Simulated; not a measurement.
**Rb3Pd: a trial structure relaxed**

Aim: relax Rb3Pd from this start, anti-BiF3 (D0_3) type (Fm-3m, No. 225), and see where it ends.

Program: an electronic-structure code. Level of theory: DFT PBE, scalar-relativistic, plane waves, PAW. These are calculated values, not measurements.

## (1) The structure to begin with

Symmetry: Fm-3m, No. 225, cubic system. The conventional cell has a = 9.726 Å, b = 9.726 Å, c = 9.726 Å, α = 90.00°, β = 90.00°, γ = 90.00°. Rb (site symmetry m-3m) is surrounded by 8 Rb at 4.21 Å. Around Rb (site symmetry -43m) lie 4 Rb at 4.21 Å and 4 Pd at 4.21 Å. Pd (site symmetry m-3m) has 8 Rb at 4.21 Å as nearest neighbours.

As a file:

```xyz
4
Lattice="0.0000 4.8630 4.8630 4.8630 0.0000 4.8630 4.8630 4.8630 0.0000" Properties=species:S:1:pos:R:3 pbc="T T T"
Rb    4.8630    4.8630    4.8630
Rb    2.4315    2.4315    2.4315
Rb    7.2944    7.2944    7.2944
Pd    0.0000    0.0000    0.0000
```

## (2) Quick check of gap, pressure and forces

File input.yaml:

```yaml
crystal:
  lattice:
    - [0.0, 4.8629637524, 4.8629637524]
    - [4.8629637524, 0.0, 4.8629637524]
    - [4.8629637524, 4.8629637524, 0.0]
  atoms:
    - { symbol: Rb, position: [0.5, 0.5, 0.5] }
    - { symbol: Rb, position: [0.25, 0.25, 0.25] }
    - { symbol: Rb, position: [0.75, 0.75, 0.75] }
    - { symbol: Pd, position: [0.0, 0.0, 0.0] }
basis:
  ecutwfc: 420
kpoints:
  mp_grid: { grid: [4, 4, 4] }
hamiltonian:
  xc: pbe
scf:
  occupations: { method: gaussian, width: 0.1 }
  lower_state_search: "off"
output:
  forces: true
  stress: true
  eigenvalues: true
```

Launch:

```bash
> dft run input.yaml --threads 1 --pin off --max-ram 2560MiB --backend cpu --events-out ev --progress --plain --runs-dir out
```

The log of the run, cut to the lines that bear on the results:

```text
[...]
SCF converged after 6 iterations
Free energy (F): -16773.798346 eV
[...]
E sigma→0 (E₀):  -16773.793232 eV
Entropy (-TS):   -0.010227 eV (-2.557 meV/atom)
Fermi energy:    3.722819 eV
[...]
--- Forces (eV/Å), atoms counted from 1 ---
  atom   1  Rb    -0.00000000     0.00000000     0.00000000
  atom   2  Rb    -0.00000000    -0.00000000     0.00000000
  atom   3  Rb     0.00000000    -0.00000000     0.00000000
  atom   4  Pd    -0.00000000     0.00000000    -0.00000000
[...]
--- Stress (GPa, compression-positive) ---
       -1.047724       0.000000       0.000000
       -0.000000      -1.047724      -0.000000
        0.000000      -0.000000      -1.047724
  P = ⅓ Tr σ = -1.0477 GPa (-10.477 kbar)
--- Band table (eV; the first three rows and the last of 8) ---
  k-point 0: bands = ["-78.7700", "-44.5467", "-44.5467", "-44.5467", "-25.4402", "-24.8367", "-24.8308", "-9.5457", "-9.5457", "-9.5457", "-8.9601", "-8.9601", "-8.9601", "-8.8859", "-8.8859", "-8.8859", "1.4153", "2.7822", "2.7822", "2.8150", "2.8150", "2.8150", "5.3754", "5.3754", [...]
[...]
```

Run time: 2.3 s. Hardware: 1 thread of Intel Xeon 6975P-C (Granite Rapids), shared host; peak memory 0.44 GiB.

The probe gives pressure -1.0 GPa, largest force 0.00 eV/Å, gap on this mesh none (metal). The gap decides the next run's mesh: 8×8×8 points.

[end of part 1 of 3]
